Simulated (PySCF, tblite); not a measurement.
# C₃H₂₀ClGe₂NOSi₄, a cluster model of a defect (Si site with back bonds C[SiH3], N([SiH3])[SiH3], OC): infrared bands, NMR shifts, core binding energies and electronic excitations

What infrared bands, NMR shifts, core binding energies and electronic excitations should one expect for `CO[Si](C[SiH3])(N([SiH3])[SiH3])[Ge]([CH3])([Cl])[GeH3]`? It is drawn as: vacancy, direct bond.

Programs: tblite 0.8.0 and PySCF 2.14.0. All values are calculated, for the isolated system unless a continuum is named. Atoms count from 0, parts from 1.

## (1) Starting point

32 atoms, charge 0, multiplicity 1; geometry: distance geometry start.

## (2) Relaxing the cluster with GFN2-xTB

The job: settings as JSON, then the geometry in Å.

```
{"job": {"kind": "relax", "xc": "GFN2-xTB", "basis": "xTB"}, "charge": 0, "multiplicity": 1}
Si    -0.085783    -0.732610     0.379985
C     -1.620345    -0.363419     1.314429
Si    -2.912045    -1.574045     0.842718
N      1.194912     0.489685     0.791103
Si     2.099748     0.242455     2.378224
Si     0.793618     2.223453     0.369935
O      0.517643    -2.338951     0.852807
C     -0.310209    -3.462383     0.951681
Ge    -0.474974    -0.685694    -1.886299
C      1.090180    -0.090262    -2.824393
Ge    -1.090132    -2.903716    -2.648858
Cl    -2.163296     0.700855    -2.297685
H     -1.447049    -0.384038     2.337080
H     -1.950803     0.604105     1.026613
H     -4.204547    -1.020973     1.051674
H     -2.765320    -1.941438    -0.518596
H     -2.766703    -2.733705     1.658519
H      2.294292     1.488315     3.019397
H      1.326255    -0.637744     3.198923
H      3.345896    -0.351569     2.079896
H     -0.076645     2.759733     1.403024
H      0.121307     2.269064    -0.866387
H      1.971036     2.991132     0.316029
H     -0.772624    -3.478837     1.869401
H     -1.004824    -3.478778     0.197985
H      0.283347    -4.328335     0.884020
H      0.874249     0.775931    -3.338857
H      1.837149     0.106516    -2.134631
H      1.422692    -0.825468    -3.484168
H     -0.668974    -3.898046    -1.592253
H     -0.366587    -3.195404    -3.927033
H     -2.549720    -2.990434    -2.865297
```

With the program's defaults for keys left out, this is: GFN2-xTB geometry optimisation, gas phase.

Run with:

```console
$ OMP_NUM_THREADS=1 python cluster_run.py task.json out
```

One launch serves the whole session: the jobs run in the order shown.

The log of the run:

```text
step      E/eV     max force
  0   -1062.61099    3.492
  1   -1063.45587    1.806
  2   -1063.74648    0.613
  3   -1063.79972    0.566
  4   -1063.92180    0.678
  5   -1063.98836    0.824
  6   -1064.08109    0.790
  7   -1064.14952    0.605
  8   -1064.20691    0.409
  9   -1064.24396    0.505
 10   -1064.27975    0.478
 11   -1064.31948    0.462
 12   -1064.35992    0.408
 13   -1064.38887    0.256
 14   -1064.40852    0.283
 15   -1064.42565    0.303
 16   -1064.43990    0.268
 17   -1064.45149    0.219
 18   -1064.46180    0.262
 19   -1064.47168    0.194
 20   -1064.48069    0.182
 21   -1064.48785    0.143
 22   -1064.49368    0.186
 23   -1064.49968    0.190
 24   -1064.50564    0.192
 25   -1064.50983    0.118
 26   -1064.51226    0.098
 27   -1064.51442    0.128
 28   -1064.51762    0.166
 29   -1064.52192    0.192
 30   -1064.52576    0.131
 31   -1064.52791    0.070
 32   -1064.52916    0.066
 33   -1064.53040    0.080
 34   -1064.53174    0.072
 35   -1064.53298    0.068
 36   -1064.53408    0.067
 37   -1064.53528    0.081
 38   -1064.53671    0.094
 39   -1064.53811    0.078
 40   -1064.53912    0.063
 41   -1064.53978    0.037
 42   -1064.54041    0.065
 43   -1064.54127    0.080
 44   -1064.54248    0.105
 45   -1064.54394    0.107
 46   -1064.54531    0.069
 47   -1064.54631    0.063
 48   -1064.54701    0.057
 49   -1064.54771    0.057
 50   -1064.54858    0.065
 51   -1064.54961    0.066
 52   -1064.55066    0.084
 53   -1064.55168    0.079
 54   -1064.55279    0.080
 55   -1064.55406    0.091
 56   -1064.55536    0.070
 57   -1064.55664    0.091
 58   -1064.55800    0.109
 59   -1064.55949    0.096
 60   -1064.56086    0.094
 61   -1064.56194    0.064
 62   -1064.56286    0.068
 63   -1064.56391    0.092
 64   -1064.56523    0.101
 65   -1064.56658    0.086
 66   -1064.56762    0.054
 67   -1064.56838    0.057
 68   -1064.56909    0.057
 69   -1064.56980    0.067
 70   -1064.57047    0.074
 71   -1064.57107    0.045
 72   -1064.57162    0.048
 73   -1064.57200    0.041
 74   -1064.57261    0.060
 75   -1064.57323    0.063
 76   -1064.57400    0.062
 77   -1064.57482    0.071
 78   -1064.57569    0.081
 79   -1064.57652    0.074
 80   -1064.57733    0.070
 81   -1064.57819    0.056
 82   -1064.57917    0.067
 83   -1064.58019    0.078
 84   -1064.58110    0.066
 85   -1064.58186    0.071
 86   -1064.58264    0.071
 87   -1064.58373    0.109
 88   -1064.58504    0.116
 89   -1064.58616    0.084
 90   -1064.58712    0.051
 91   -1064.58777    0.046
 92   -1064.58822    0.042
 93   -1064.58859    0.038
 94   -1064.58885    0.028
 95   -1064.58910    0.031
 96   -1064.58931    0.031
 97   -1064.58962    0.034
 98   -1064.58983    0.027
 99   -1064.59006    0.024
100   -1064.59022    0.025
101   -1064.59040    0.028
102   -1064.59064    0.036
103   -1064.59097    0.044
104   -1064.59133    0.049
105   -1064.59165    0.041
106   -1064.59196    0.035
107   -1064.59229    0.042
108   -1064.59267    0.051
109   -1064.59307    0.053
110   -1064.59349    0.040
111   -1064.59393    0.044
112   -1064.59442    0.041
113   -1064.59491    0.055
114   -1064.59536    0.052
115   -1064.59574    0.037
116   -1064.59611    0.039
117   -1064.59649    0.043
118   -1064.59692    0.049
119   -1064.59740    0.045
120   -1064.59788    0.049
121   -1064.59832    0.053
122   -1064.59871    0.044
123   -1064.59909    0.037
124   -1064.59947    0.039
125   -1064.59983    0.040
126   -1064.60015    0.046
127   -1064.60048    0.044
128   -1064.60087    0.058
129   -1064.60139    0.063
130   -1064.60219    0.052
131   -1064.60279    0.042
132   -1064.60331    0.044
133   -1064.60381    0.053
134   -1064.60439    0.052
135   -1064.60507    0.051
136   -1064.60573    0.049
137   -1064.60630    0.045
138   -1064.60674    0.071
139   -1064.60728    0.056
140   -1064.60793    0.063
141   -1064.60852    0.042
142   -1064.60880    0.033
143   -1064.60910    0.033
144   -1064.60934    0.034
145   -1064.60957    0.029
146   -1064.60978    0.030
147   -1064.61006    0.038
148   -1064.61039    0.039
149   -1064.61073    0.033
150   -1064.61102    0.033
151   -1064.61131    0.037
152   -1064.61164    0.040
153   -1064.61206    0.041
154   -1064.61239    0.034
155   -1064.61269    0.035
156   -1064.61302    0.039
157   -1064.61341    0.047
158   -1064.61376    0.040
159   -1064.61401    0.029
160   -1064.61421    0.028
161   -1064.61444    0.036
162   -1064.61471    0.046
163   -1064.61499    0.038
164   -1064.61525    0.030
165   -1064.61550    0.038
166   -1064.61577    0.041
167   -1064.61608    0.034
168   -1064.61633    0.040
169   -1064.61656    0.044
170   -1064.61680    0.042
171   -1064.61703    0.037
172   -1064.61722    0.031
173   -1064.61739    0.033
174   -1064.61757    0.031
175   -1064.61778    0.037
176   -1064.61799    0.041
177   -1064.61819    0.035
178   -1064.61839    0.030
179   -1064.61859    0.033
180   -1064.61877    0.032
181   -1064.61894    0.028
182   -1064.61910    0.027
183   -1064.61926    0.030
184   -1064.61941    0.034
185   -1064.61954    0.029
186   -1064.61966    0.020
187   -1064.61977    0.029
188   -1064.61992    0.037
189   -1064.62011    0.047
190   -1064.62033    0.043
191   -1064.62055    0.026
192   -1064.62073    0.022
193   -1064.62090    0.037
194   -1064.62109    0.046
195   -1064.62131    0.040
196   -1064.62150    0.029
197   -1064.62166    0.030
198   -1064.62180    0.032
199   -1064.62194    0.040
200   -1064.62209    0.032
201   -1064.62209    0.032
202   -1064.62558    0.178
203   -1064.62612    0.143
204   -1064.62799    0.088
205   -1064.62229    0.462
206   -1064.62901    0.053
207   -1064.62982    0.055
208   -1064.63157    0.040
209   -1064.63297    0.120
210   -1064.63397    0.196
211   -1064.63647    0.085
212   -1064.63813    0.072
213   -1064.63897    0.107
214   -1064.63937    0.126
215   -1064.63928    0.158
216   -1064.63919    0.154
217   -1064.63865    0.129
218   -1064.63947    0.146
219   -1064.64002    0.088
220   -1064.64042    0.075
221   -1064.64109    0.079
222   -1064.64137    0.042
223   -1064.64139    0.035
224   -1064.64160    0.032
225   -1064.64164    0.055
226   -1064.64178    0.013
227   -1064.64184    0.024
228   -1064.64193    0.017
229   -1064.64198    0.021
230   -1064.64201    0.027
231   -1064.64203    0.013
232   -1064.64205    0.009
233   -1064.64207    0.014
234   -1064.64213    0.017
235   -1064.64218    0.028
236   -1064.64226    0.009
237   -1064.64228    0.009
238   -1064.64231    0.012
239   -1064.64232    0.005
```

Relaxation path:

```csv
step,energy from step 0 (eV),largest force (eV/Å)
0,0.0000,3.4913
10,-1.6688,0.4788
20,-1.8697,0.1820
30,-1.9148,0.1316
40,-1.9281,0.0636
50,-1.9376,0.0651
60,-1.9499,0.0938
70,-1.9595,0.0744
80,-1.9663,0.0700
90,-1.9761,0.0512
100,-1.9792,0.0249
110,-1.9825,0.0405
120,-1.9869,0.0493
130,-1.9912,0.0526
140,-1.9969,0.0634
150,-2.0000,0.0337
160,-2.0032,0.0278
170,-2.0058,0.0418
180,-2.0078,0.0315
190,-2.0093,0.0428
200,-2.0111,0.0317
210,-2.0230,0.1961
220,-2.0294,0.0753
230,-2.0310,0.0266
239,-2.0313,0.0052
```

Close pairs (by a distance rule), those that changed most:

```csv
bond,before (Å),after (Å),change (Å)
Si0–O6,1.780,1.626,-0.154
N3–Si4,1.844,1.747,-0.097
N3–Si5,1.829,1.736,-0.093
Si0–N3,1.817,1.731,-0.087
Si0–Ge8,2.300,2.385,+0.085
Ge8–C9,1.919,2.003,+0.083
Ge8–Cl11,2.223,2.150,-0.073
C7–H24,1.025,1.097,+0.072
```

## (3) Infrared spectrum: GFN2-xTB

The job: settings as JSON, then the geometry in Å.

```
{"job": {"kind": "ir", "xc": "GFN2-xTB", "basis": "xTB"}, "charge": 0, "multiplicity": 1}
Si    -0.007663     0.100034     0.693512
C     -1.613012     0.563992     1.600433
Si    -3.122662    -0.498877     1.153226
N      1.349527     1.062179     1.171521
Si     2.803229     0.250341     1.700208
Si     1.141058     2.785090     1.190604
O      0.545777    -1.386849     1.047878
C     -0.068998    -2.602084     0.762414
Ge    -0.260002     0.329315    -1.667397
C      1.356863     1.125230    -2.540643
Ge    -0.808001    -1.643672    -3.024483
Cl    -1.810584     1.745299    -2.130639
H     -1.444045     0.530883     2.676596
H     -1.833463     1.602661     1.357973
H     -4.347777     0.274705     1.365001
H     -3.037438    -0.947833    -0.244379
H     -3.161321    -1.685451     2.019844
H      3.774334     1.315413     1.949599
H      2.538639    -0.496250     2.929114
H      3.275243    -0.621738     0.623340
H      0.641674     3.208700     2.502002
H      0.159721     3.112455     0.154243
H      2.433983     3.394281     0.891460
H     -0.968192    -2.731662     1.368695
H     -0.351330    -2.663637    -0.295672
H      0.639458    -3.399257     0.988555
H      1.167639     1.357714    -3.587232
H      1.646231     2.040664    -2.029555
H      2.192295     0.430813    -2.488143
H      0.252325    -2.724106    -3.026346
H     -1.044514    -1.405532    -4.496819
H     -2.038991    -2.422822    -2.614908
```

With the program's defaults for keys left out, this is: GFN2-xTB harmonic vibrations, gas phase.

The log of the run:

```text
mode    cm-1     km/mol
  1      21.8      0.22
  2      23.5      0.40
  3      48.2      0.51
  4      52.3      0.37
  5      56.7      0.94
  6      61.1      0.41
  7      71.1      0.26
  8      81.1      1.02
  9      87.2      1.72
 10      94.0      2.32
 11      97.8      0.59
 12     104.4      1.63
 13     111.2      1.31
 14     115.3      0.75
 15     120.2      0.53
 16     129.4      7.80
 17     136.6      0.32
 18     146.3      0.49
 19     153.3      2.22
 20     165.4      2.65
 21     185.2     12.59
 22     200.4      0.23
 23     209.8      1.95
 24     232.5     58.87
 25     242.0      6.81
 26     310.1      8.24
 27     323.1     18.52
 28     340.8     17.89
 29     345.3     36.16
 30     367.8     18.71
 31     505.7     18.93
 32     510.0     11.04
 33     534.9     33.58
 34     542.5     20.76
 35     561.3      1.30
 36     571.6     11.00
 37     585.4    100.27
 38     601.5     69.33
 39     661.2     21.79
 40     692.5    253.58
 41     737.3    354.94
 42     740.6     85.29
 43     751.7     11.97
 44     770.0     50.25
 45     772.3      0.73
 46     778.0     32.92
 47     781.6     49.82
 48     785.1    564.48
 49     790.0    423.53
 50     797.1    304.08
 51     797.7    761.06
 52     802.9    738.19
 53     824.6    193.57
 54     828.5    146.07
 55     872.7    126.49
 56     879.0    165.66
 57     981.2    563.21
 58     995.7    113.40
 59    1003.5    358.54
 60    1120.7     87.16
 61    1122.1     54.14
 62    1130.8     34.46
 63    1156.7    125.52
 64    1307.3      6.58
 65    1411.2      3.32
 66    1442.0      2.64
 67    1453.7      0.90
 68    1458.9      1.10
 69    1468.2      2.56
 70    1473.9      3.20
 71    1826.5    312.71
 72    1931.2    571.46
 73    1947.7    574.68
 74    2193.6    300.53
 75    2211.6    244.99
 76    2224.8    236.82
 77    2234.2    390.37
 78    2241.9    312.72
 79    2249.6    241.92
 80    2257.1    282.80
 81    2261.9    276.21
 82    2280.4    454.15
 83    2896.5     35.55
 84    2960.9     22.04
 85    2972.9     34.84
 86    2989.8     18.57
 87    2994.5     17.25
 88    2995.0     18.77
 89    3005.3     31.35
 90    3007.2     13.17
```

The strongest bands and the atoms that carry them:

```csv
cm⁻¹,km/mol,atoms
785,564.5,"H17 16 %, H14 11 %, H15 11 %"
798,761.1,"H16 31 %, H14 21 %"
803,738.2,"H16 20 %, H15 17 %, H21 11 %"
981,563.2,"N3 73 %, Si0 13 %"
1931,571.5,"H29 50 %, H31 49 %"
1948,574.7,"H30 73 %, H31 14 %, H29 11 %"
```

## (4) Shielding tensors: PBE0/pcSseg-1

The job, as its differences from that of step 3:

```diff
@@ -1,2 +1,2 @@
-{"job": {"kind": "ir", "xc": "GFN2-xTB", "basis": "xTB"}, "charge": 0, "multiplicity": 1}
+{"job": {"kind": "nmr", "xc": "PBE0", "basis": "pcSseg-1"}, "charge": 0, "multiplicity": 1}
 Si    -0.007663     0.100034     0.693512
```

Level: GIAO PBE0/pcSseg-1 NMR shielding, non-relativistic, gas phase.

The log of the run:

```text
coarse grid: 122080 points
cycle   1  E = -6026.4442965620  dE = -4.925e-01  |g| = 1.468e+00  |ddm| = 5.367e+00
cycle   2  E = -6026.1707476920  dE =  2.735e-01  |g| = 1.817e+00  |ddm| = 2.376e+00
cycle   3  E = -6026.6618888111  dE = -4.911e-01  |g| = 2.938e-01  |ddm| = 1.827e+00
cycle   4  E = -6026.6780033742  dE = -1.611e-02  |g| = 9.466e-02  |ddm| = 3.563e-01
cycle   5  E = -6026.6793039180  dE = -1.301e-03  |g| = 2.036e-02  |ddm| = 9.427e-02
cycle   6  E = -6026.6794100868  dE = -1.062e-04  |g| = 4.916e-03  |ddm| = 3.194e-02
cycle   7  E = -6026.6794153193  dE = -5.232e-06  |g| = 1.683e-03  |ddm| = 6.722e-03
final grid: 248792 points
cycle   8  E = -6026.6794056916  dE =  2.513e-07  |g| = 2.419e-03  |ddm| = 5.884e-03
cycle   9  E = -6026.6794042758  dE =  1.416e-06  |g| = 3.672e-03  |ddm| = 5.733e-03
cycle  10  E = -6026.6794066844  dE = -2.409e-06  |g| = 3.194e-04  |ddm| = 3.530e-03
cycle  11  E = -6026.6794067025  dE = -1.815e-08  |g| = 3.374e-05  |ddm| = 2.762e-04
cycle  12  E = -6026.6794067027  dE = -2.165e-10  |g| = 6.000e-06  |ddm| = 4.819e-05
converged SCF energy = -6026.6794067027

GIAO shielding tensors (ppm)
atom      isotropic    diamagn.    paramagn.     s11        s22        s33       span
  0 Si     342.906     885.580    -542.674    310.147    354.988    363.584     53.437
  1 C      189.437     264.502     -75.065    181.225    182.718    204.367     23.143
  2 Si     428.078     880.692    -452.613    406.938    416.335    460.962     54.024
  3 N      255.406     337.884     -82.479    234.507    243.970    287.739     53.232
  4 Si     400.740     881.421    -480.681    365.417    375.567    461.236     95.819
  5 Si     404.930     881.913    -476.983    363.573    389.657    461.560     97.987
  6 O      299.740     404.277    -104.536    257.300    307.176    334.745     77.446
  7 C      133.278     246.556    -113.279    108.097    110.881    180.855     72.758
  8 Ge    1359.698    2763.935   -1404.237   1217.775   1298.579   1562.740    344.966
  9 C      177.790     253.316     -75.526    160.453    180.516    192.401     31.948
 10 Ge    1650.331    2755.475   -1105.144   1584.149   1622.382   1744.461    160.312
 11 Cl    1002.326    1152.370    -150.044    966.492    989.521   1050.964     84.472
 12 H       31.399      33.306      -1.907     25.708     29.235     39.254     13.546
 13 H       31.132      35.443      -4.311     27.173     29.834     36.388      9.215
 14 H       27.535      28.909      -1.374     23.738     24.662     34.205     10.467
 15 H       27.381      31.559      -4.178     22.681     28.355     31.107      8.426
 16 H       27.553      29.923      -2.370     23.929     25.441     33.290      9.361
 17 H       27.196      29.822      -2.625     23.367     25.510     32.713      9.346
 18 H       26.900      30.181      -3.281     22.574     25.028     33.098     10.524
 19 H       27.018      31.827      -4.808     22.844     26.231     31.979      9.134
 20 H       27.055      29.853      -2.798     23.022     24.485     33.659     10.637
 21 H       26.994      32.666      -5.672     22.525     29.122     29.336      6.811
 22 H       27.062      30.559      -3.497     23.860     24.592     32.734      8.874
 23 H       27.752      31.433      -3.680     23.304     26.416     33.537     10.233
 24 H       27.806      33.438      -5.632     21.379     29.327     32.711     11.332
 25 H       27.695      29.892      -2.197     23.078     25.218     34.790     11.712
 26 H       30.611      30.186       0.425     25.536     28.127     38.171     12.635
 27 H       30.619      33.427      -2.808     25.003     29.320     37.534     12.531
 28 H       31.252      33.326      -2.074     27.016     27.522     39.220     12.203
 29 H       28.133      29.867      -1.734     21.214     23.103     40.082     18.868
 30 H       27.940      29.050      -1.110     20.716     22.426     40.676     19.960
 31 H       28.066      29.503      -1.437     20.903     23.925     39.371     18.468
```

It took 5.4 min on 1 thread of Arm Neoverse V1, shared host; peak memory 2.9 GiB.

Shifts follow as δ = σ(reference) − σ, with reference shieldings (ppm) from runs at the same level and on the same kind of geometry: ¹H TMS 31.72, ¹³C TMS 186.9, ²⁹Si TMS 349.2, ¹⁵N NH3 267.7, ¹⁷O H2O 336.1, ⁷³Ge GeMe4 1331, ³⁵Cl HCl 950. The references are single molecules in the gas phase, so shifts against H2O, NH3, PH3, H3PO4 or CFCl3 are not on the usual liquid scales and can be off by tens of ppm.

```csv
atoms,environment,σ (ppm),δ (ppm)
C7,"carbon bonded to O, 3 H",133.3,53.6
C9,"carbon bonded to Ge, 3 H",177.8,9.1
C1,"carbon bonded to 2 Si, 2 H",189.4,-2.5
H18,hydrogen on a silicon bonded to N,26.90,4.82
H21,hydrogen on a silicon bonded to N,26.99,4.72
H19,hydrogen on a silicon bonded to N,27.02,4.70
H20,hydrogen on a silicon bonded to N,27.06,4.66
H22,hydrogen on a silicon bonded to N,27.06,4.66
H17,hydrogen on a silicon bonded to N,27.20,4.52
H15,hydrogen on a silicon bonded to C,27.38,4.34
H14,hydrogen on a silicon bonded to C,27.53,4.18
H16,hydrogen on a silicon bonded to C,27.55,4.16
H25,hydrogen on a carbon bonded to O,27.70,4.02
H23,hydrogen on a carbon bonded to O,27.75,3.96
H24,hydrogen on a carbon bonded to O,27.81,3.91
H30,hydrogen on a germanium bonded to Ge,27.94,3.78
H31,hydrogen on a germanium bonded to Ge,28.07,3.65
H29,hydrogen on a germanium bonded to Ge,28.13,3.58
H26,hydrogen on a carbon bonded to Ge,30.61,1.11
H27,hydrogen on a carbon bonded to Ge,30.62,1.10
H13,hydrogen on a carbon bonded to 2 Si,31.13,0.59
H28,hydrogen on a carbon bonded to Ge,31.25,0.46
H12,hydrogen on a carbon bonded to 2 Si,31.40,0.32
Si0,"silicon bonded to C, Ge, N, O",342.9,6.3
Si4,"silicon bonded to N, 3 H",400.7,-51.6
Si5,"silicon bonded to N, 3 H",404.9,-55.8
Si2,"silicon bonded to C, 3 H",428.1,-78.9
N3,nitrogen bonded to 3 Si,255.4,12.3
O6,"oxygen bonded to C, Si",299.7,36.3
Ge8,"germanium bonded to C, Cl, Ge, Si",1360,-29
Ge10,"germanium bonded to Ge, 3 H",1650,-319
Cl11,chlorine bonded to Ge,1002,-53
```

The run also stored atomic charges by several schemes (e):

```csv
atoms,Mulliken,IAO,Hirshfeld,ESP fit
Si0,1.31,1.14,0.38,0.68
C1,-0.87,-0.85,-0.25,-0.54
Si2,0.47,0.61,0.31,0.42
N3,-1.10,-1.04,-0.35,-0.58
Si4,0.67,0.75,0.34,0.51
Si5,0.59,0.73,0.34,0.53
O6,-0.66,-0.62,-0.20,-0.28
C7,-0.03,-0.19,-0.03,-0.27
Ge8,-0.08,0.39,0.24,0.34
C9,-0.48,-0.65,-0.20,-0.64
Ge10,0.03,0.17,0.18,0.02
Cl11,-0.33,-0.34,-0.17,-0.24
```

Mayer bond orders: Si0–C1 0.90, C1–Si2 0.90, Si0–N3 0.86, N3–Si4 0.87, N3–Si5 0.89, Si0–O6 0.92, O6–C7 0.91, Si0–Ge8 0.78, Ge8–C9 1.05, Ge8–Ge10 0.89, Ge8–Cl11 0.92.

The fields below are evaluated on a grid from the run's orbitals.

Frontier orbitals at PBE0/pcSseg-1, with the share of their density that lies nearest to each atom:

```csv
orbital,energy (eV),lies on
HOMO,-7.08,N3 25 %; Ge8 16 %; Cl11 10 %
LUMO,-0.77,Ge8 24 %; Si0 14 %; Ge10 8 %
```

ELF in a plane through or near 8 of the atoms.

Values, 10 rows by 14 columns:
```
0.00 0.00 0.00 0.00 0.00 0.00 0.00 0.00 0.00 0.00 0.00 0.00 0.00 0.00
0.00 0.00 0.00 0.00 0.01 0.02 0.00 0.00 0.00 0.00 0.00 0.00 0.00 0.00
0.00 0.00 0.00 0.04 0.58 0.59 0.16 0.78 0.84 0.00 0.00 0.00 0.00 0.00
0.00 0.00 0.00 0.24 0.53 0.83 0.95 0.14 0.42 0.01 0.97 0.90 0.01 0.00
0.00 0.00 0.00 0.80 1.00 0.68 0.17 0.74 0.12 0.24 0.82 0.71 0.02 0.00
0.00 0.00 0.36 0.23 0.04 0.16 0.50 0.77 0.06 0.26 0.22 1.00 0.70 0.00
0.00 0.00 0.12 0.29 0.41 0.64 0.55 0.47 0.22 0.01 0.43 0.99 0.39 0.00
0.00 0.00 0.69 1.00 0.72 0.11 0.30 0.38 0.98 0.95 0.00 0.00 0.00 0.00
0.00 0.00 0.10 0.87 0.34 0.00 0.82 0.97 0.12 0.02 0.00 0.00 0.00 0.00
0.00 0.00 0.00 0.00 0.00 0.00 0.00 0.00 0.00 0.00 0.00 0.00 0.00 0.00
```
The map spans 13.5 Å across and 12.8 Å up, centred on the molecule. Atoms in the plane (x, y in Å): C1 (0.0, 2.1), Si2 (-1.8, 2.6), Si5 (3.0, 0.2), Ge8 (-0.7, -1.4), H15 (-2.7, 1.4), H22 (4.1, -0.8), H26 (0.0, -3.8), H27 (1.4, -2.8).

On the surface of density 0.002 e/bohr³ the electrostatic potential runs from -0.74 V near Cl11 to 1.13 V near H20.

(Part 1 of 2 ends here.)
